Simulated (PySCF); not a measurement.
# C₅H₁₀P₂: runs on many settings, part 2 of 2

PySCF 2.14.0. Atoms count from 0. The steps go on from the part before.

### Step 5. NMR shieldings: B97-2/pcSseg-1 in acetone

What the job is given:

```
{"job": {"kind": "nmr", "xc": "B97-2", "basis": "pcSseg-1", "solvent": "acetone", "pop": true}, "charge": 0, "multiplicity": 1}
C      2.225776     0.805616     0.107285
C      0.958174     0.023208     0.017764
C      0.516043    -0.636267    -1.042631
C     -0.774882    -1.379439    -0.896681
P     -1.555230    -0.735851     0.674615
P     -2.283725     1.131642    -0.170304
C      0.092829    -0.070612     1.244927
H      2.006368     1.853129     0.314120
H      2.785377     0.741917    -0.822258
H      2.844990     0.428349     0.921185
H      1.044058    -0.684618    -1.982403
H     -1.444674    -1.230450    -1.748873
H     -0.598796    -2.456848    -0.802890
H     -3.482291     0.550087    -0.581778
H     -2.842140     1.536707     1.041536
H      0.532402    -0.760356     1.973931
H     -0.031278     0.895817     1.742546
```

Method: GIAO B97-2/pcSseg-1 NMR shielding, non-relativistic, IEF-PCM acetone.

Output:

```text
coarse grid: 14880 points
cycle   1  E = -879.0905337081  dE =  7.780e-01  |g| = 3.757e-01  |ddm| = 3.844e+00
cycle   2  E = -879.0827943022  dE =  7.739e-03  |g| = 4.186e-01  |ddm| = 8.766e-01
cycle   3  E = -879.1305814945  dE = -4.779e-02  |g| = 4.097e-02  |ddm| = 4.864e-01
cycle   4  E = -879.1309480389  dE = -3.665e-04  |g| = 1.859e-02  |ddm| = 7.393e-02
cycle   5  E = -879.1310297826  dE = -8.174e-05  |g| = 3.592e-03  |ddm| = 1.861e-02
cycle   6  E = -879.1310329992  dE = -3.217e-06  |g| = 8.795e-04  |ddm| = 5.245e-03
final grid: 133616 points
cycle   7  E = -879.1641457224  dE = -5.896e-05  |g| = 2.824e-03  |ddm| = 3.374e-02
cycle   8  E = -879.1641458315  dE = -1.092e-07  |g| = 1.911e-03  |ddm| = 4.270e-03
cycle   9  E = -879.1641465274  dE = -6.958e-07  |g| = 1.020e-03  |ddm| = 2.753e-03
cycle  10  E = -879.1641467719  dE = -2.445e-07  |g| = 2.418e-04  |ddm| = 9.552e-04
cycle  11  E = -879.1641467867  dE = -1.489e-08  |g| = 3.743e-05  |ddm| = 2.637e-04
cycle  12  E = -879.1641467870  dE = -2.858e-10  |g| = 1.474e-05  |ddm| = 5.326e-05
converged SCF energy = -879.1641467870

GIAO shielding tensors (ppm)
atom      isotropic    diamagn.    paramagn.     s11        s22        s33       span
  0 C      165.036     244.548     -79.512    148.405    158.914    187.788     39.383
  1 C       39.502     261.582    -222.080    -65.495     49.142    134.860    200.355
  2 C       57.520     253.294    -195.775    -36.191     78.563    130.186    166.377
  3 C      148.424     254.344    -105.920    125.835    150.280    169.156     43.320
  4 P      370.050     966.941    -596.892    290.646    371.551    447.951    157.305
  5 P      530.455     967.320    -436.865    436.984    557.816    596.566    159.582
  6 C      145.168     252.525    -107.357    120.487    144.430    170.587     50.100
  7 H       29.901      28.624       1.277     25.716     28.562     35.424      9.708
  8 H       29.483      28.845       0.639     24.711     28.281     35.459     10.747
  9 H       29.951      27.915       2.036     25.654     27.940     36.259     10.605
 10 H       26.000      33.084      -7.084     23.140     26.621     28.239      5.099
 11 H       29.636      31.408      -1.771     25.389     27.645     35.876     10.487
 12 H       28.767      30.492      -1.725     23.951     26.251     36.097     12.146
 13 H       29.528      29.800      -0.272     23.936     26.734     37.913     13.977
 14 H       29.532      29.715      -0.183     24.063     26.787     37.748     13.685
 15 H       28.882      30.983      -2.100     23.969     27.177     35.501     11.532
 16 H       29.868      32.251      -2.383     25.702     28.978     34.923      9.221
```

It took 28 s on 1 thread of Arm Neoverse V1, shared host; peak memory 1 GiB.

In short: δ C1 147.6, C2 129.5, C6 41.9, C3 38.6, H10 5.80, H11 2.60 ppm (means over like atoms).

### Step 6. Shielding tensors: HCTH407/pcSseg-1

The job, as its differences from that of step 5:

```diff
@@ -1,2 +1,2 @@
-{"job": {"kind": "nmr", "xc": "B97-2", "basis": "pcSseg-1", "solvent": "acetone", "pop": true}, "charge": 0, "multiplicity": 1}
+{"job": {"kind": "nmr", "xc": "HCTH407", "basis": "pcSseg-1", "pop": false, "scf": {"conv": 1e-07}}, "charge": 0, "multiplicity": 1}
 C      2.225776     0.805616     0.107285
```

With the program's defaults for keys left out, this is: GIAO HCTH407/pcSseg-1 NMR shielding, non-relativistic, gas phase.

Output:

```text
final grid: 133616 points
cycle   1  E = -879.1741591276  dE =  6.097e-01  |g| = 5.561e-01  |ddm| = 3.902e+00
cycle   2  E = -879.0382178841  dE =  1.359e-01  |g| = 8.879e-01  |ddm| = 1.768e+00
cycle   3  E = -879.2634731047  dE = -2.253e-01  |g| = 1.025e-01  |ddm| = 1.286e+00
cycle   4  E = -879.2664868750  dE = -3.014e-03  |g| = 3.031e-02  |ddm| = 2.192e-01
cycle   5  E = -879.2666989067  dE = -2.120e-04  |g| = 9.257e-03  |ddm| = 3.722e-02
cycle   6  E = -879.2667169572  dE = -1.805e-05  |g| = 4.421e-03  |ddm| = 1.623e-02
cycle   7  E = -879.2667214819  dE = -4.525e-06  |g| = 1.972e-03  |ddm| = 6.709e-03
cycle   8  E = -879.2667224940  dE = -1.012e-06  |g| = 5.340e-04  |ddm| = 2.470e-03
cycle   9  E = -879.2667225690  dE = -7.491e-08  |g| = 1.413e-04  |ddm| = 9.040e-04
converged SCF energy = -879.2667225690

GIAO shielding tensors (ppm)
atom      isotropic    diamagn.    paramagn.     s11        s22        s33       span
  0 C      161.593     245.095     -83.502    144.407    154.595    185.776     41.369
  1 C       40.883     259.683    -218.800    -56.639     49.080    130.207    186.846
  2 C       56.859     251.539    -194.680    -29.594     74.565    125.604    155.198
  3 C      143.150     253.941    -110.790    121.433    143.087    164.931     43.497
  4 P      347.075     966.999    -619.924    262.202    351.537    427.487    165.285
  5 P      509.704     967.768    -458.064    410.078    530.646    588.389    178.311
  6 C      140.016     252.230    -112.214    116.300    137.470    166.277     49.976
  7 H       29.795      28.890       0.905     25.891     28.498     34.997      9.106
  8 H       29.344      28.970       0.374     24.743     28.260     35.029     10.285
  9 H       29.896      28.007       1.889     25.873     27.950     35.866      9.993
 10 H       25.960      33.095      -7.135     23.257     26.752     27.871      4.614
 11 H       29.562      31.309      -1.747     25.600     27.758     35.329      9.729
 12 H       28.622      30.368      -1.746     24.032     26.322     35.512     11.480
 13 H       29.577      29.796      -0.219     24.282     27.027     37.420     13.138
 14 H       29.591      29.736      -0.144     24.395     27.109     37.271     12.876
 15 H       28.785      30.966      -2.180     24.173     27.217     34.965     10.792
 16 H       29.876      32.296      -2.420     26.049     29.120     34.459      8.410
```

It took 31 s on 1 thread of Arm Neoverse V1, shared host; peak memory 0.74 GiB.

In short: δ C1 142.8, C2 126.8, C6 43.6, C3 40.5, H10 5.71, H11 2.58 ppm (means over like atoms).

### Step 7. Run by run: NMR shifts

Shifts (ppm) of some atoms, chosen among heavy atoms and hydrogens apart, means over like atoms, with basis size and wall time:

```csv
run,C1,C2,C6,C3,C0,H15,H13,functions,time
PBE0/pcSseg-1,148.5,132.4,41.9,38.4,21.8,2.24,2.09,183,29 s
B97-2/pcSseg-1 in acetone,147.6,129.5,41.9,38.6,22.0,2.42,2.27,183,28 s
HCTH407/pcSseg-1,142.8,126.8,43.6,40.5,22.0,2.34,2.09,183,31 s
```

### Step 8. Summary of results

The summary covers parts 1 to 2.

```
                                                              quantity                               value
                                13C shifts against TMS (PBE0/pcSseg-1)  148.5, 132.4, 41.9, 38.4, 21.8 ppm
1H shifts against TMS (PBE0/pcSseg-1, means over atoms taken as alike)    5.75, 2.47, 2.24, 2.09, 1.98 ppm
                              31P shifts against H3PO4 (PBE0/pcSseg-1)                   -47.8, -208.5 ppm
                                       lowest singlet (PBE0/def2-SVPD)         5.33 eV (233 nm), f = 0.030
                              brightest single state of those computed         state 2, 5.40 eV, f = 0.090
                                                        lowest triplet                             4.27 eV
                         largest coupling of the table (LC-wPBE/3-21G)            1J(C,H) C2–H10, 115.4 Hz
                                              range of the shift of C1                  142.8 to 148.5 ppm
```

**Reading.** Single values in the summary come from the first sound run of each kind (PBE0/pcSseg-1; PBE0/def2-SVPD; LC-wPBE/3-21G), which need not be the best level. H10 (hydrogen on an alkene CH) lies farthest downfield among hydrogen, at 5.75 ppm; attached to an sp2 carbon and in the plane of the double bond. At PBE0/pcSseg-1: The widest tensor belongs to C1: span 204 ppm, with a paramagnetic part of -223 ppm. The first singlet state (HOMO→LUMO+1 0.50, HOMO→LUMO 0.46) lies at 5.33 eV and is weak; of the 6 states computed, the strongest absorption comes from state 2 at 5.40 eV. The lowest triplet lies 1.06 eV below the lowest singlet (triplets in Tamm-Dancoff, singlets in full TDDFT). The basis of LC-wPBE/3-21G has no polarisation functions, so its couplings are far from converged. Of the pairs tabulated at LC-wPBE/3-21G, C2–H10 couples most strongly (115.4 Hz; Fermi contact 114.1 Hz). Couplings across rotatable bonds belong to this one conformer; where others are populated, the observed values are averages. Among the atoms with a shift in every run: In ppm, C1 moves most: its shift spreads over 5.8 ppm, from 142.8 (HCTH407/pcSseg-1) to 148.5 (PBE0/pcSseg-1). Part of that comes from the computed reference. Each shift counts from a reference computed in the same medium, and that reference moves with the solvent too, so shifts and shieldings show the solvent's effect differently. Couplings from bases without tight functions are rough.
